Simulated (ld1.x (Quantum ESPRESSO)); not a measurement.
# Nickel: generating and testing an RRKJ potential

Aim: build the potential from the settings below, then test how well it stands in for the atom: other configurations, scattering, ghost states and the plane-wave cutoff that it needs.

Method: ld1.x (Quantum ESPRESSO) 7.5, LDA (PW92), scalar-relativistic.

## Step 1: The atom and the settings

Typed settings, in words:

| Item | Value |
| --- | --- |
| element | nickel (Ni, Z = 28) |
| type | norm-conserving RRKJ (Kleinman–Bylander form) |
| frozen core | [Ar] |
| valence charge | 10 |
| reference configuration | 3d8 4s2 4p0 |
| partial waves | 4s (bound): rc 2.10 bohr; 4p (bound, empty): rc 2.00 bohr; 3d (bound): rc 1.25 bohr |
| local potential | the d channel |
| core correction | not asked for |

An earlier all-electron run gives the scale for the radii.

All-electron outer shells of the reference configuration (LDA (PW92), scalar-relativistic, ld1.x):

```
shell  level (eV)  outermost node (bohr)  outermost maximum (bohr)
   3s     -110.50                   0.30                      0.64
   3p      -71.26                   0.27                      0.65
   3d       -9.14                      –                      0.63
   4s       -5.86                   0.92                      2.21
   4p       -1.34                   1.00                      3.14
```

## Step 2: The generation run

Input file Ni.in:

```
 &input
   title='Ni', zed=28., rel=1, dft='PW', iswitch=3,
   config='[Ar] 3d8 4s2 4p0',
   nld=3, rlderiv=2.30, eminld=-3.0, emaxld=5.0, deld=0.02
 /
 &inputp
   pseudotype=2, tm=.false., rho0=0.005, lloc=2,
   nlcc=.false.,
   file_pseudopw='Ni.UPF', file_wfcaegen='ae.wfc', file_wfcncgen='nc.wfc', file_beta='beta', file_chi='chi'
 /
3
4S  1  0   2.00   0.00  2.10  2.10  0.0
4P  2  1   0.00   0.00  2.00  2.00  0.0
3D  3  2   8.00   0.00  1.25  1.25  0.0
 &test
   configts(1)='3d8 4s2 4p0'
 /
```

On the command line:

```console
ld1.x < Ni.in > Ni.out
```

What the program wrote to Ni.out (without the banner and most projector matrices):

```text
     Program LD1 v.7.5
     --------------------------- All-electron run ----------------------------

     Ni
     scalar relativistic calculation

     atomic number is 28.00
     dft =PW   lsd =0 sic =0 latt =0  beta=0.20 tr2=1.0E-14
     Exchange-correlation= PW
                           (   1   4   0   0   0   0   0)
     mesh =1195 r(mesh) =  98.77016 a.u. xmin = -7.00 dx = 0.01250
     1 Ry =  13.60569312 eV, c = 137.03599908

     n l     nl                  e(Ry)          e(Ha)          e(eV)
     1 0     1S 1( 2.00)      -602.3299      -301.1649     -8195.1153
     2 0     2S 1( 2.00)       -72.0161       -36.0081      -979.8293
     2 1     2P 1( 6.00)       -62.0442       -31.0221      -844.1544
     3 0     3S 1( 2.00)        -8.1217        -4.0608      -110.5009
     3 1     3P 1( 6.00)        -5.2375        -2.6187       -71.2598
     3 2     3D 1( 8.00)        -0.6718        -0.3359        -9.1403
     4 0     4S 1( 2.00)        -0.4307        -0.2153        -5.8596
     4 1     4P 1( 0.00)        -0.0983        -0.0492        -1.3374

     final scf error:  6.5E-15 reached in  34 iterations

     Etot =   -3036.119779 Ry,   -1518.059890 Ha,  -41308.514003 eV

     Ekin =    3076.951429 Ry,    1538.475714 Ha,   41864.056897 eV
     Encl =   -7292.255387 Ry,   -3646.127694 Ha,  -99216.188971 eV
     Eh   =    1300.594402 Ry,     650.297201 Ha,   17695.488315 eV
     Exc  =    -121.410223 Ry,     -60.705112 Ha,   -1651.870243 eV

     normalization and overlap integrals

     s(1S/1S) =  1.000000  <r> =   0.0542  <r2> =    0.0039  r(max) =   0.0353
     s(2S/2S) =  1.000000  <r> =   0.2454  <r2> =    0.0711  r(max) =   0.2055
     s(2P/2P) =  1.000000  <r> =   0.2155  <r2> =    0.0570  r(max) =   0.1641
     s(3S/3S) =  1.000000  <r> =   0.7415  <r2> =    0.6357  r(max) =   0.6410
     s(3P/3P) =  1.000000  <r> =   0.7794  <r2> =    0.7184  r(max) =   0.6491
     s(3D/3D) =  1.000000  <r> =   1.0110  <r2> =    1.3883  r(max) =   0.6252
     s(4S/4S) =  1.000000  <r> =   2.7829  <r2> =    9.0566  r(max) =   2.2096
     s(4P/4P) =  1.000000  <r> =   4.2187  <r2> =   21.6092  r(max) =   3.1355

     ------------------------ End of All-electron run ------------------------

     --------------------- Generating NC pseudopotential ---------------------

      Generating local pot.: lloc=2, matching radius rcloc =   1.2500

      Wfc   4S  rcut= 2.102  Estimated cut-off energy=        9.89 Ry
      Using 4 Bessel functions for this wfc, rho(0) = 0.005
      This function has    0 nodes for 0 < r <    2.102

      Wfc   4P  rcut= 1.999  Estimated cut-off energy=       42.28 Ry
      This function has    0 nodes for 0 < r <    1.999

     ------------------- End of pseudopotential generation -------------------

     [... the all-electron block is printed once more ...]


     Computing logarithmic derivative in   2.30842
     Computing logarithmic derivative in   2.30842
     Computing the partial wave expansion
     R is outside the sphere for l=    0 j= 0.00
     R is outside the sphere for l=    1 j= 0.00
       no projector for channel:   2

     ---------------------- Testing the pseudopotential ----------------------

     Ni
     scalar relativistic calculation

     atomic number is 28.00   valence charge is 10.00
     dft =PW   lsd =0 sic =0 latt =0  beta=0.20 tr2=1.0E-14
     mesh =1195 r(mesh) =  98.77016 xmin = -7.00 dx = 0.01250

     n l     nl             e AE (Ry)        e PS (Ry)    De AE-PS (Ry)
     3 2     3D   1( 8.00)       -0.67180       -0.67181        0.00001
     1 0     4S   1( 2.00)       -0.43067       -0.43067        0.00000
     2 1     4P   1( 0.00)       -0.09830       -0.09830       -0.00000

     eps = 4.6E-15  iter = 22

     Etot =   -3036.119779 Ry,   -1518.059890 Ha,  -41308.514003 eV
     Etotps =   -75.159614 Ry,     -37.579807 Ha,   -1022.598642 eV

     Ekin =     117.929218 Ry,      58.964609 Ha,    1604.508747 eV
     Encl =    -254.526744 Ry,    -127.263372 Ha,   -3463.012772 eV
     Ehrt =      72.747078 Ry,      36.373539 Ha,     989.774424 eV
     Ecxc =     -12.221357 Ry,      -6.110679 Ha,    -166.280037 eV
     Epseu=       0.912191 Ry,       0.456096 Ha,      12.410997 eV

     ---------------------- End of pseudopotential test ----------------------
```

Run time: 1.7 s. Hardware: 1 thread of Neoverse-V1, shared host. This counts the later configuration tests of the new file too.

All-electron and pseudo partial waves u(r) = r·R(r), from the program's wave files:

```tsv
r (bohr)	4p AE	4p PS
0.105	0.0983	0.0016
0.210	0.0567	0.0064
0.315	-0.0517	0.0142
0.420	-0.1353	0.0247
0.525	-0.1713	0.0378
0.630	-0.1666	0.0531
0.735	-0.1345	0.0706
0.840	-0.0868	0.0902
0.945	-0.0317	0.1118
1.050	0.0255	0.1355
1.155	0.0816	0.1613
1.260	0.1348	0.1890
1.365	0.1842	0.2183
1.470	0.2293	0.2489
1.575	0.2701	0.2799
1.680	0.3066	0.3106
1.785	0.3390	0.3402
1.890	0.3676	0.3677
1.995	0.3926	0.3926
2.100	0.4142	0.4142
2.205	0.4328	0.4328
2.310	0.4486	0.4486
2.415	0.4619	0.4619
2.520	0.4727	0.4727
2.625	0.4815	0.4815
2.730	0.4883	0.4883
```

## Step 3: Configuration tests

Input file Ni.test.in:

```
 &input
   title='Ni', zed=28., rel=1, dft='PW', iswitch=2,
   config='[Ar] 3d8 4s2 4p0'
 /
 &test
   file_pseudo='Ni.UPF', nconf=10,
   configts(1)='3d8 4s2 4p0',
   configts(2)='3d8 4s1 4p0',
   configts(3)='3d8 4s0 4p0',
   configts(4)='3d7 4s0 4p0',
   configts(5)='3d7 4s2 4p0',
   configts(6)='3d7 4s2 4p1',
   configts(7)='3d8 4s1.5 4p0',
   configts(8)='3d8 4s0 4p1',
   configts(9)='3d8 4s2 4p0', lsdts(9)=1,
   configts(10)='3d8 4s1 4p0', lsdts(10)=1
 /
```

On the command line:

```console
ld1.x < Ni.test.in > Ni.test.out
```

Ni.test.out, the pseudopotential blocks, each with the warnings that came before it:

```text
     ---------------------- Testing the pseudopotential ----------------------

     Ni
     scalar relativistic calculation

     atomic number is 28.00   valence charge is 10.00
     dft =PW   lsd =0 sic =0 latt =0  beta=0.20 tr2=1.0E-14
     mesh =1195 r(mesh) =  98.77016 xmin = -7.00 dx = 0.01250

     n l     nl             e AE (Ry)        e PS (Ry)    De AE-PS (Ry)
     3 2     3D   1( 8.00)       -0.67180       -0.67181        0.00001
     1 0     4S   1( 2.00)       -0.43067       -0.43067        0.00000
     2 1     4P   1( 0.00)       -0.09830       -0.09830       -0.00000

     eps = 2.6E-15  iter = 26

     Etot =   -3036.119779 Ry,   -1518.059890 Ha,  -41308.514003 eV
     Etotps =   -75.159612 Ry,     -37.579806 Ha,   -1022.598614 eV

     Ekin =     117.929221 Ry,      58.964610 Ha,    1604.508791 eV
     Encl =    -254.526745 Ry,    -127.263372 Ha,   -3463.012784 eV
     Ehrt =      72.747078 Ry,      36.373539 Ha,     989.774420 eV
     Ecxc =     -12.221357 Ry,      -6.110679 Ha,    -166.280037 eV
     Epseu=       0.912191 Ry,       0.456096 Ha,      12.410996 eV

     ---------------------- End of pseudopotential test ----------------------

     ---------------------- Testing the pseudopotential ----------------------

     Ni
     [...]
     n l     nl             e AE (Ry)        e PS (Ry)    De AE-PS (Ry)
     3 2     3D   1( 8.00)       -1.34235       -1.33688       -0.00547  !
     1 0     4S   1( 1.00)       -0.99266       -0.99263       -0.00003
     2 1     4P   1( 0.00)       -0.57281       -0.57312        0.00031

     eps = 5.0E-15  iter = 21

     Etot =   -3035.414623 Ry,   -1517.707312 Ha,  -41298.919866 eV
     Etotps =   -74.454390 Ry,     -37.227195 Ha,   -1013.003582 eV
     dEtot_ae =       0.705156 Ry
     dEtot_ps =       0.705222 Ry,   Delta E=      -0.000066 Ry

     [...]
     ---------------------- End of pseudopotential test ----------------------

     ---------------------- Testing the pseudopotential ----------------------

     Ni
     [...]
     n l     nl             e AE (Ry)        e PS (Ry)    De AE-PS (Ry)
     3 2     3D   1( 8.00)       -2.11016       -2.09630       -0.01386  !
     1 0     4S   1( 0.00)       -1.60490       -1.60462       -0.00029
     2 1     4P   1( 0.00)       -1.10631       -1.10773        0.00142

     eps = 3.8E-15  iter = 13

     Etot =   -3034.117141 Ry,   -1517.058571 Ha,  -41281.266723 eV
     Etotps =   -73.156928 Ry,     -36.578464 Ha,    -995.350715 eV
     dEtot_ae =       2.002638 Ry
     dEtot_ps =       2.002684 Ry,   Delta E=      -0.000046 Ry

     [...]
     ---------------------- End of pseudopotential test ----------------------

     Warning: n=2, l=1 expected 0 nodes, found 1
     ---------------------- Testing the pseudopotential ----------------------

     Ni
     [...]
     n l     nl             e AE (Ry)        e PS (Ry)    De AE-PS (Ry)
     3 2     3D   1( 7.00)       -3.48316       -3.49215        0.00899  !
     1 0     4S   1( 0.00)       -2.46586       -2.45755       -0.00830  !
     2 1     4P   1( 0.00)       -1.86613       -2.37568        0.50955  !

     eps = 1.6E-16  iter = 10

     Etot =   -3031.338647 Ry,   -1515.669324 Ha,  -41243.463385 eV
     Etotps =   -70.382886 Ry,     -35.191443 Ha,    -957.607954 eV
     dEtot_ae =       4.781132 Ry
     dEtot_ps =       4.776725 Ry,   Delta E=       0.004407 Ry

     [...]
     ---------------------- End of pseudopotential test ----------------------

     ---------------------- Testing the pseudopotential ----------------------

     Ni
     [...]
     n l     nl             e AE (Ry)        e PS (Ry)    De AE-PS (Ry)
     3 2     3D   1( 7.00)       -1.78662       -1.80844        0.02182  !
     1 0     4S   1( 2.00)       -1.12231       -1.11647       -0.00583  !
     2 1     4P   1( 0.00)       -0.65917       -0.65917        0.00000

     eps = 5.9E-15  iter = 21

     Etot =   -3034.913670 Ry,   -1517.456835 Ha,  -41292.104051 eV
     Etotps =   -73.943667 Ry,     -36.971833 Ha,   -1006.054835 eV
     dEtot_ae =       1.206109 Ry
     dEtot_ps =       1.215945 Ry,   Delta E=      -0.009836 Ry

     [...]
     ---------------------- End of pseudopotential test ----------------------

     ---------------------- Testing the pseudopotential ----------------------

     Ni
     [...]
     n l     nl             e AE (Ry)        e PS (Ry)    De AE-PS (Ry)
     3 2     3D   1( 7.00)       -1.20938       -1.23817        0.02879  !
     1 0     4S   1( 2.00)       -0.60751       -0.60428       -0.00323
     2 1     4P   1( 1.00)       -0.20226       -0.20021       -0.00205

     eps = 5.7E-15  iter = 30

     Etot =   -3035.335900 Ry,   -1517.667950 Ha,  -41297.848776 eV
     Etotps =   -74.362445 Ry,     -37.181222 Ha,   -1011.752603 eV
     dEtot_ae =       0.783880 Ry
     dEtot_ps =       0.797167 Ry,   Delta E=      -0.013287 Ry

     [...]
     ---------------------- End of pseudopotential test ----------------------

     ---------------------- Testing the pseudopotential ----------------------

     Ni
     [...]
     n l     nl             e AE (Ry)        e PS (Ry)    De AE-PS (Ry)
     3 2     3D   1( 8.00)       -0.99270       -0.99032       -0.00238
     1 0     4S   1( 1.50)       -0.70201       -0.70201        0.00000
     2 1     4P   1( 0.00)       -0.32295       -0.32305        0.00010

     eps = 7.0E-15  iter = 20

     Etot =   -3035.837561 Ry,   -1517.918780 Ha,  -41304.674223 eV
     Etotps =   -74.877366 Ry,     -37.438683 Ha,   -1018.758458 eV
     dEtot_ae =       0.282219 Ry
     dEtot_ps =       0.282246 Ry,   Delta E=      -0.000028 Ry

     [...]
     ---------------------- End of pseudopotential test ----------------------

     ---------------------- Testing the pseudopotential ----------------------

     Ni
     [...]
     n l     nl             e AE (Ry)        e PS (Ry)    De AE-PS (Ry)
     3 2     3D   1( 8.00)       -1.45821       -1.45032       -0.00789  !
     1 0     4S   1( 0.00)       -1.06593       -1.06512       -0.00081
     2 1     4P   1( 1.00)       -0.63618       -0.63615       -0.00003

     eps = 2.9E-15  iter = 15

     Etot =   -3034.990354 Ry,   -1517.495177 Ha,  -41293.147392 eV
     Etotps =   -74.030636 Ry,     -37.015318 Ha,   -1007.238118 eV
     dEtot_ae =       1.129425 Ry
     dEtot_ps =       1.128976 Ry,   Delta E=       0.000449 Ry

     [...]
     ---------------------- End of pseudopotential test ----------------------

     ---------------------- Testing the pseudopotential ----------------------

     Ni
     [...]
     n l     nl             e AE (Ry)        e PS (Ry)    De AE-PS (Ry)
     3 2     3D   1( 5.00)       -0.73429       -0.78907        0.05479  !
     1 0     4S   1( 1.00)       -0.44270       -0.44278        0.00008
     2 1     4P   1( 0.00)       -0.10247       -0.10181       -0.00066
     3 2     3D   2( 3.00)       -0.59575       -0.52834       -0.06740  !
     1 0     4S   2( 1.00)       -0.41766       -0.41953        0.00186
     2 1     4P   2( 0.00)       -0.09433       -0.09601        0.00168

     eps = 4.0E-15  iter = 20

     Etot =   -3036.189067 Ry,   -1518.094534 Ha,  -41309.456715 eV
     Etotps =   -75.289537 Ry,     -37.644768 Ha,   -1024.366335 eV
     dEtot_ae =      -0.069288 Ry
     dEtot_ps =      -0.129925 Ry,   Delta E=       0.060637 Ry

     [...]
     ---------------------- End of pseudopotential test ----------------------

     ---------------------- Testing the pseudopotential ----------------------

     Ni
     [...]
     n l     nl             e AE (Ry)        e PS (Ry)    De AE-PS (Ry)
     3 2     3D   1( 5.00)       -1.40565       -1.44954        0.04389  !
     1 0     4S   1( 1.00)       -1.03446       -1.03527        0.00081
     2 1     4P   1( 0.00)       -0.60439       -0.60425       -0.00015
     3 2     3D   2( 3.00)       -1.24904       -1.17292       -0.07613  !
     1 0     4S   2( 0.00)       -0.92564       -0.92450       -0.00114
     2 1     4P   2( 0.00)       -0.52029       -0.52162        0.00132

     eps = 7.2E-15  iter = 17

     Etot =   -3035.519500 Ry,   -1517.759750 Ha,  -41300.346790 eV
     Etotps =   -74.619279 Ry,     -37.309639 Ha,   -1015.247006 eV
     dEtot_ae =       0.600279 Ry
     dEtot_ps =       0.540333 Ry,   Delta E=       0.059946 Ry

     [...]
     ---------------------- End of pseudopotential test ----------------------
```

The tests as a table, with energies relative to 3d8 4s2 4p0. Spin-polarised rows fill open shells by Hund's rule and count from the unpolarised reference. A star marks tests that logged a warning.

```csv
valence configuration,charge,ΔE all-electron (eV),error AE − PS (meV)
3d8 4s1 4p0,+1,9.594,-0.9
3d8 4s0 4p0,+2,27.247,-0.6
3d7 4s0 4p0 *,+3,65.051,+60
3d7 4s2 4p0,+1,16.410,-134
3d7 4s2 4p1,0,10.665,-181
3d8 4s1.5 4p0,+0.5,3.840,-0.4
3d8 4s0 4p1,+1,15.367,+6.1
3d8 4s2 4p0 (spin-polarised),0,-0.943,+825
3d8 4s1 4p0 (spin-polarised),+1,8.167,+816
```

## Step 4: Logarithmic derivatives

Taken from the files of the generation run. The phase is arctan(r·u′/u) with u = r·R, unwrapped, with energies in Ry. A pole is an energy at which the radial function vanishes at the test radius. The pseudo phase is shifted by a multiple of π to meet the all-electron one at the reference energy. Levels narrower than the energy grid can be missing from the poles. The last column is the largest difference on the grid between −1 and +1 Ry.

| channel | radius (bohr) | reference (Ry) | poles AE | poles PS | window around the reference with phases within 0.05 rad (Ry) | largest difference near zero (rad) |
| --- | --- | --- | --- | --- | --- | --- |
| s | 2.31 | -0.43 | 2.15 | 1.84 | below 2.3 | 0.013 |
| p | 2.31 | -0.10 | 3.34 | 2.98 | below 3.7 | 0.019 |
| d | 2.31 | -0.67 | -0.51 | -0.51 | below 1.6 | 0.011 |

Phases (rad) along the scan:

```tsv
E (Ry)	p AE	p PS	d AE	d PS
-3.00	1.304	1.299	1.328	1.328
-2.52	1.276	1.271	1.305	1.306
-2.04	1.238	1.234	1.273	1.273
-1.56	1.184	1.181	1.217	1.218
-1.08	1.101	1.099	1.049	1.051
-0.60	0.956	0.954	-1.406	-1.405
-0.12	0.653	0.653	-1.800	-1.798
0.36	-0.025	-0.032	-1.919	-1.914
0.84	-0.801	-0.820	-2.047	-2.036
1.32	-1.177	-1.198	-2.260	-2.233
1.80	-1.351	-1.374	-2.720	-2.639
2.28	-1.449	-1.475	-3.547	-3.410
2.76	-1.514	-1.545	-4.127	-4.043
3.24	-1.562	-1.600	-4.384	-4.334
3.72	-1.602	-1.651	-4.516	-4.481
4.20	-1.638	-1.706	-4.597	-4.568
4.68	-1.673	-1.775	-4.653	-4.627
```

## Step 5: Cutoff and ghost test in a Bessel basis

A separate test, outside the generator: the pseudo-atom's Hamiltonian at the reference potential is diagonalised in spherical Bessel functions j_l(qr) that vanish at 20 bohr, with q² up to the cutoff.

All-electron valence levels (Ry): 4s -0.4307, 4p -0.0983, 3d -0.6718. The lowest levels of each channel (Ry) by cutoff; the last column sums, over occupied levels, occupation times the distance from the level at 400 Ry. A positive value at high cutoff is not a bound level.

```tsv
cutoff (Ry)	s #1	s #2	p #1	p #2	d #1	f #1	Σ f·Δε (mRy)
8	-1.3030	-0.4175	-0.0976	0.0498	0.0644	0.1143	5915.6
15	-7.8011	-0.4213	-0.0984	0.0497	0.0641	0.1143	5906.0
25	-15.2325	-0.4284	-1.2465	-0.0982	0.0638	0.1143	5889.2
40	-20.4482	-0.4306	-4.9866	-0.0983	0.0625	0.1143	5874.9
55	-22.1401	-0.4307	-7.1781	-0.0983	0.0376	0.1143	5674.9
80	-22.9394	-0.4307	-8.7553	-0.0983	-0.3691	0.1143	2421.4
110	-23.0874	-0.4307	-9.1674	-0.0983	-0.6276	0.1143	353.4
160	-23.0915	-0.4307	-9.2122	-0.0983	-0.6713	0.1143	4.0
230	-23.0946	-0.4307	-9.2138	-0.0983	-0.6716	0.1143	1.6
260	-23.0948	-0.4307	-9.2141	-0.0983	-0.6717	0.1143	1.0
350	-23.0949	-0.4307	-9.2143	-0.0983	-0.6718	0.1143	0.0
400	-23.0949	-0.4307	-9.2143	-0.0983	-0.6718	0.1143	0.0
```

The sum stays within 10 mRy from 160 Ry and within 1 mRy from 260 Ry. The sum leaves out empty levels, which can need more. Ghost test: ghost states, bound below the all-electron valence or empty levels of the same l: s at -314.2 eV, p at -125.4 eV.

## Step 6: Results

| quantity | value |
| --- | --- |
| cutoffs for 10 and 1 mRy, occupied levels | 160 Ry and 260 Ry |
| bound ghosts | s at -314.22 eV, p at -125.37 eV |
| largest test error (AE − PS), unpolarised tests | -181 meV, for 3d7 4s2 4p1 |
| largest phase difference near zero energy, channels read | 0.019 rad |

It has a bound ghost (s, p), a state that the atom doesn't have, and that rules the file out. By total energies transferability is poor: the largest error is 181 meV on 10.7 eV, for 3d7 4s2 4p1. The spin-polarised tests miss by far more, up to 825 meV (3d8 4s2 4p0). It counts as very hard, with 160 Ry needed at the looser tolerance. The slowest occupied level is 3d: taken alone it needs 160 Ry to come within 1 mRy, against 30 Ry for 4s. Near zero energy the phases of the channels with partial waves agree within 0.019 rad. All of this concerns the isolated atom, not yet a solid.
